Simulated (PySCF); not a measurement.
# C5H7FO2: magnetic properties

Wanted: magnetic properties for C5H7FO2 (`O=C(O)[C@@H]1C[C@H]1CF`).

Computed with PySCF 2.14.0 and routines of our own; the level stands in each step. Atoms count from 0.

## 1. The starting structure

15 atoms, charge 0, multiplicity 1; geometry from: GFN2-xTB.

## 2. Magnetic properties: GIAO wB97X-D/pcSseg-1

What the job is given:

```
{"job": {"kind": "mag", "xc": "wB97X-D", "basis": "pcSseg-1", "isotopologues": 2}, "charge": 0, "multiplicity": 1}
O      1.120371    -2.490102     1.159711
C      1.139988    -1.400259     0.649686
O      2.221737    -0.606842     0.695801
C      0.002047    -0.796844    -0.079012
C      0.250737     0.133049    -1.242083
C     -0.257838     0.688170     0.042567
C     -1.683223     1.158852     0.160392
F     -1.775780     2.480606    -0.209339
H      2.933634    -1.050578     1.182114
H     -0.853254    -1.457965    -0.126145
H     -0.424931     0.064065    -2.080723
H      1.276162     0.331846    -1.509713
H      0.440200     1.254239     0.645952
H     -2.044781     1.100118     1.193165
H     -2.349482     0.599636    -0.504286
```

With the program's defaults for keys left out, this is: GIAO wB97X-D/pcSseg-1 magnetisability, rotational g tensor and spin-rotation constants, non-relativistic, gas phase.

Started as:

```
OMP_NUM_THREADS=1 python excited_run.py task.json out
```

This one command runs all jobs of the session in turn.

The log of the run:

```text
coarse grid: 13032 points
cycle   1  E = -444.5506977961  dE =  1.671e+00  |g| = 1.076e+00  |ddm| = 3.368e+00
cycle   2  E = -444.4255413620  dE =  1.252e-01  |g| = 1.433e+00  |ddm| = 1.725e+00
cycle   3  E = -444.7611669894  dE = -3.356e-01  |g| = 1.627e-01  |ddm| = 1.047e+00
cycle   4  E = -444.7650276768  dE = -3.861e-03  |g| = 7.582e-02  |ddm| = 1.370e-01
cycle   5  E = -444.7659808835  dE = -9.532e-04  |g| = 1.131e-02  |ddm| = 5.015e-02
cycle   6  E = -444.7660102825  dE = -2.940e-05  |g| = 4.161e-03  |ddm| = 1.520e-02
cycle   7  E = -444.7660149066  dE = -4.624e-06  |g| = 9.487e-04  |ddm| = 4.674e-03
final grid: 127664 points
cycle   8  E = -444.8407091781  dE = -2.455e-04  |g| = 8.301e-03  |ddm| = 4.879e-02
cycle   9  E = -444.8407104689  dE = -1.291e-06  |g| = 8.907e-03  |ddm| = 1.365e-02
cycle  10  E = -444.8407226939  dE = -1.222e-05  |g| = 9.149e-04  |ddm| = 5.737e-03
cycle  11  E = -444.8407228033  dE = -1.094e-07  |g| = 7.979e-04  |ddm| = 1.293e-03
cycle  12  E = -444.8407229151  dE = -1.119e-07  |g| = 1.296e-04  |ddm| = 6.388e-04
cycle  13  E = -444.8407229191  dE = -4.001e-09  |g| = 5.799e-05  |ddm| = 1.572e-04
cycle  14  E = -444.8407229201  dE = -1.007e-09  |g| = 8.468e-06  |ddm| = 9.381e-05
cycle  15  E = -444.8407229202  dE = -4.616e-11  |g| = 3.175e-06  |ddm| = 2.172e-05
converged SCF energy = -444.8407229202

Magnetisability tensor (1e-30 J/T^2)
    -1218.88       26.15      -18.52
       26.15    -1138.52      -16.62
      -18.52      -16.62    -1148.95
isotropic -1168.78   principal values   -1228.89  -1161.15  -1116.31
isotropic susceptibility -70.386 1e-6 cm^3/mol

Inertial axes            a          b          c
rot. const./GHz      5.1722     0.9824     0.9473
chi total           -72.072    -69.068    -70.018
chi diamagnetic    -329.826  -1217.328  -1261.239
chi paramagnetic    257.755   1148.261   1191.221
quadrupole/D A      -11.441      3.483      7.957
g nuclear            0.6089     0.5212     0.5210
g electronic        -0.6263    -0.5299    -0.5302
g total             -0.0174    -0.0088    -0.0092

Spin-rotation constants (kHz, H = +C I.J)
atom  isotope        aa         bb         cc
  7    19F        1.241      0.331      0.347
  8     1H        0.169     -0.099     -0.100
  9     1H       -0.559     -0.005     -0.092
 10     1H       -0.438     -0.110     -0.015
 11     1H       -0.480      0.001     -0.106
 12     1H       -0.506     -0.070     -0.024
 13     1H       -0.553     -0.040      0.015
 14     1H       -0.569     -0.068      0.020
  0    17O*      -2.418     -0.560     -0.187
  1    13C*       1.913      0.452      0.298
  2    17O*      -1.549     -0.137     -0.168
  3    13C*       0.742      0.141      0.132
  4    13C*       0.588      0.147      0.149
  5    13C*       0.714      0.121      0.183
  6    13C*       1.108      0.235      0.275
* in the singly substituted isotopologue

Isotopologues: g along a, b, c
2H    at 8,9,10,11,12,1    -0.0149    -0.0082    -0.0087
18O   at 0                 -0.0168    -0.0086    -0.0089
```

It took 31 s on 1 thread of Arm Neoverse V2, shared host; peak memory 0.79 GiB.

Key values:

```
              quantity                      value
       magnetisability           -1169·10⁻³⁰ J/T²
  molar susceptibility         -70.4·10⁻⁶ cm³/mol
rotational g (a, b, c)  -0.0174, -0.0088, -0.0092
```

## 3. Magnetic properties: GIAO wB97X-D/cc-pVDZ

Settings changed since step 2:

```diff
@@ -1,2 +1,2 @@
-{"job": {"kind": "mag", "xc": "wB97X-D", "basis": "pcSseg-1", "isotopologues": 2}, "charge": 0, "multiplicity": 1}
+{"job": {"kind": "mag", "xc": "wB97X-D", "basis": "cc-pVDZ", "scf": {"conv": 1e-11}}, "charge": 0, "multiplicity": 1}
 O      1.120371    -2.490102     1.159711
```

With the program's defaults for keys left out, this is: GIAO wB97X-D/cc-pVDZ magnetisability, rotational g tensor and spin-rotation constants, non-relativistic, gas phase.

The log of the run:

```text
final grid: 127664 points
cycle   1  E = -444.6822430404  dE =  1.711e+00  |g| = 1.071e+00  |ddm| = 6.995e+00
cycle   2  E = -444.5561671314  dE =  1.261e-01  |g| = 1.415e+00  |ddm| = 3.076e+00
cycle   3  E = -444.9002956876  dE = -3.441e-01  |g| = 1.605e-01  |ddm| = 1.718e+00
cycle   4  E = -444.9044226699  dE = -4.127e-03  |g| = 7.042e-02  |ddm| = 2.582e-01
cycle   5  E = -444.9053152161  dE = -8.925e-04  |g| = 1.133e-02  |ddm| = 9.084e-02
cycle   6  E = -444.9053469656  dE = -3.175e-05  |g| = 4.128e-03  |ddm| = 2.441e-02
cycle   7  E = -444.9053516785  dE = -4.713e-06  |g| = 9.932e-04  |ddm| = 7.921e-03
cycle   8  E = -444.9053521254  dE = -4.469e-07  |g| = 3.191e-04  |ddm| = 2.913e-03
cycle   9  E = -444.9053521619  dE = -3.651e-08  |g| = 1.084e-04  |ddm| = 7.919e-04
cycle  10  E = -444.9053521657  dE = -3.795e-09  |g| = 4.807e-05  |ddm| = 2.624e-04
cycle  11  E = -444.9053521662  dE = -5.356e-10  |g| = 1.102e-05  |ddm| = 8.734e-05
cycle  12  E = -444.9053521663  dE = -3.968e-11  |g| = 3.376e-06  |ddm| = 3.010e-05
cycle  13  E = -444.9053521663  dE = -2.842e-12  |g| = 1.037e-06  |ddm| = 8.670e-06
converged SCF energy = -444.9053521663

Magnetisability tensor (1e-30 J/T^2)
    -1208.60       23.77      -15.61
       23.77    -1124.06      -21.34
      -15.61      -21.34    -1145.74
isotropic -1159.47   principal values   -1216.28  -1158.82  -1103.29
isotropic susceptibility -69.825 1e-6 cm^3/mol

Inertial axes            a          b          c
rot. const./GHz      5.1722     0.9824     0.9473
chi total           -71.064    -68.528    -69.882
chi diamagnetic    -328.377  -1214.933  -1258.591
chi paramagnetic    257.313   1146.405   1188.708
quadrupole/D A      -10.227      3.091      7.136
g nuclear            0.6089     0.5212     0.5210
g electronic        -0.6252    -0.5291    -0.5290
g total             -0.0164    -0.0079    -0.0081

Spin-rotation constants (kHz, H = +C I.J)
atom  isotope        aa         bb         cc
  7    19F        1.188      0.316      0.290
  8     1H        0.161     -0.103     -0.104
  9     1H       -0.565     -0.006     -0.092
 10     1H       -0.442     -0.113     -0.015
 11     1H       -0.486      0.001     -0.107
 12     1H       -0.512     -0.071     -0.024
 13     1H       -0.559     -0.040      0.014
 14     1H       -0.573     -0.069      0.018
  0    17O*      -2.259     -0.520     -0.164
  1    13C*       1.744      0.416      0.265
  2    17O*      -1.417     -0.121     -0.147
  3    13C*       0.660      0.125      0.114
  4    13C*       0.483      0.127      0.129
  5    13C*       0.625      0.104      0.165
  6    13C*       0.980      0.209      0.247
* in the singly substituted isotopologue
```

Wall time 28 s (1 thread of Arm Neoverse V2, shared host); peak memory 0.74 GiB.

From this job:

```
              quantity                      value
       magnetisability           -1159·10⁻³⁰ J/T²
  molar susceptibility         -69.8·10⁻⁶ cm³/mol
rotational g (a, b, c)  -0.0164, -0.0079, -0.0081
```

## 4. Magnetic properties: GIAO LC-wPBE/pcSseg-1

Settings changed since step 3:

```diff
@@ -1,2 +1,2 @@
-{"job": {"kind": "mag", "xc": "wB97X-D", "basis": "cc-pVDZ", "scf": {"conv": 1e-11}}, "charge": 0, "multiplicity": 1}
+{"job": {"kind": "mag", "xc": "LC-wPBE", "basis": "pcSseg-1", "scf": {"aux": "cc-pvdz-ri", "max_cycle": 53}}, "charge": 0, "multiplicity": 1}
 O      1.120371    -2.490102     1.159711
```

With the program's defaults for keys left out, this is: GIAO LC-wPBE/pcSseg-1 magnetisability, rotational g tensor and spin-rotation constants, non-relativistic, gas phase.

The log of the run:

```text
final grid: 127664 points
cycle   1  E = -444.5036024241  dE =  1.827e+00  |g| = 1.113e+00  |ddm| = 3.349e+00
cycle   2  E = -444.4362464516  dE =  6.736e-02  |g| = 1.373e+00  |ddm| = 1.625e+00
cycle   3  E = -444.7356555266  dE = -2.994e-01  |g| = 1.367e-01  |ddm| = 9.431e-01
cycle   4  E = -444.7382334675  dE = -2.578e-03  |g| = 7.720e-02  |ddm| = 1.176e-01
cycle   5  E = -444.7392450810  dE = -1.012e-03  |g| = 1.130e-02  |ddm| = 5.354e-02
cycle   6  E = -444.7392843530  dE = -3.927e-05  |g| = 4.106e-03  |ddm| = 1.753e-02
cycle   7  E = -444.7392888258  dE = -4.473e-06  |g| = 1.338e-03  |ddm| = 5.571e-03
cycle   8  E = -444.7392896184  dE = -7.926e-07  |g| = 4.930e-04  |ddm| = 2.926e-03
cycle   9  E = -444.7392896645  dE = -4.613e-08  |g| = 2.028e-04  |ddm| = 7.797e-04
cycle  10  E = -444.7392896783  dE = -1.377e-08  |g| = 4.660e-05  |ddm| = 3.459e-04
cycle  11  E = -444.7392896790  dE = -7.454e-10  |g| = 2.114e-05  |ddm| = 9.430e-05
converged SCF energy = -444.7392896790

Magnetisability tensor (1e-30 J/T^2)
    -1225.92       26.98      -17.34
       26.98    -1146.71      -18.74
      -17.34      -18.74    -1157.54
isotropic -1176.72   principal values   -1235.91  -1171.57  -1122.69
isotropic susceptibility -70.864 1e-6 cm^3/mol

Inertial axes            a          b          c
rot. const./GHz      5.1722     0.9824     0.9473
chi total           -72.526    -69.471    -70.595
chi diamagnetic    -329.694  -1217.030  -1260.947
chi paramagnetic    257.168   1147.559   1190.352
quadrupole/D A      -11.256      3.386      7.870
g nuclear            0.6089     0.5212     0.5210
g electronic        -0.6249    -0.5296    -0.5298
g total             -0.0160    -0.0084    -0.0088

Spin-rotation constants (kHz, H = +C I.J)
atom  isotope        aa         bb         cc
  7    19F        1.087      0.289      0.291
  8     1H        0.167     -0.098     -0.099
  9     1H       -0.553     -0.007     -0.091
 10     1H       -0.434     -0.109     -0.017
 11     1H       -0.475     -0.000     -0.105
 12     1H       -0.500     -0.070     -0.025
 13     1H       -0.551     -0.040      0.014
 14     1H       -0.566     -0.068      0.020
  0    17O*      -2.433     -0.558     -0.180
  1    13C*       1.922      0.452      0.295
  2    17O*      -1.522     -0.133     -0.162
  3    13C*       0.714      0.136      0.126
  4    13C*       0.551      0.140      0.142
  5    13C*       0.678      0.114      0.175
  6    13C*       1.071      0.229      0.269
* in the singly substituted isotopologue
```

It took 27 s on 1 thread of Arm Neoverse V2, shared host; peak memory 0.63 GiB.

The run ended normally, but its values are not to be used for the molecule: the fitting basis cc-pvdz-ri is not made for Coulomb and exchange fitting here.

## 5. The levels compared

```
                level  ξ (10⁻³⁰ J/T²)     g(a)     g(b)  gap (eV)  functions  time
GIAO wB97X-D/pcSseg-1           -1169  -0.0174  -0.0088     11.86        171  31 s
 GIAO wB97X-D/cc-pVDZ           -1159  -0.0164  -0.0079     11.85        147  28 s
```

## 6. Results

```
                                              quantity                               value
       magnetisability (step 2, GIAO wB97X-D/pcSseg-1)                    -1169·10⁻³⁰ J/T²
  molar susceptibility (step 2, GIAO wB97X-D/pcSseg-1)                  -70.4·10⁻⁶ cm³/mol
rotational g (a, b, c) (step 2, GIAO wB97X-D/pcSseg-1)           -0.0174, -0.0088, -0.0092
                       magnetisability over the levels           -1169 to -1159·10⁻³⁰ J/T²
                                                  runs  0 failed, 1 ended on unsound input
```

In words: The magnetisability spreads by 0.8 % over 2 levels of like cost. Two levels can agree by chance, so this spread shows no convergence. Vibrational averaging and real surroundings are missing from these values.
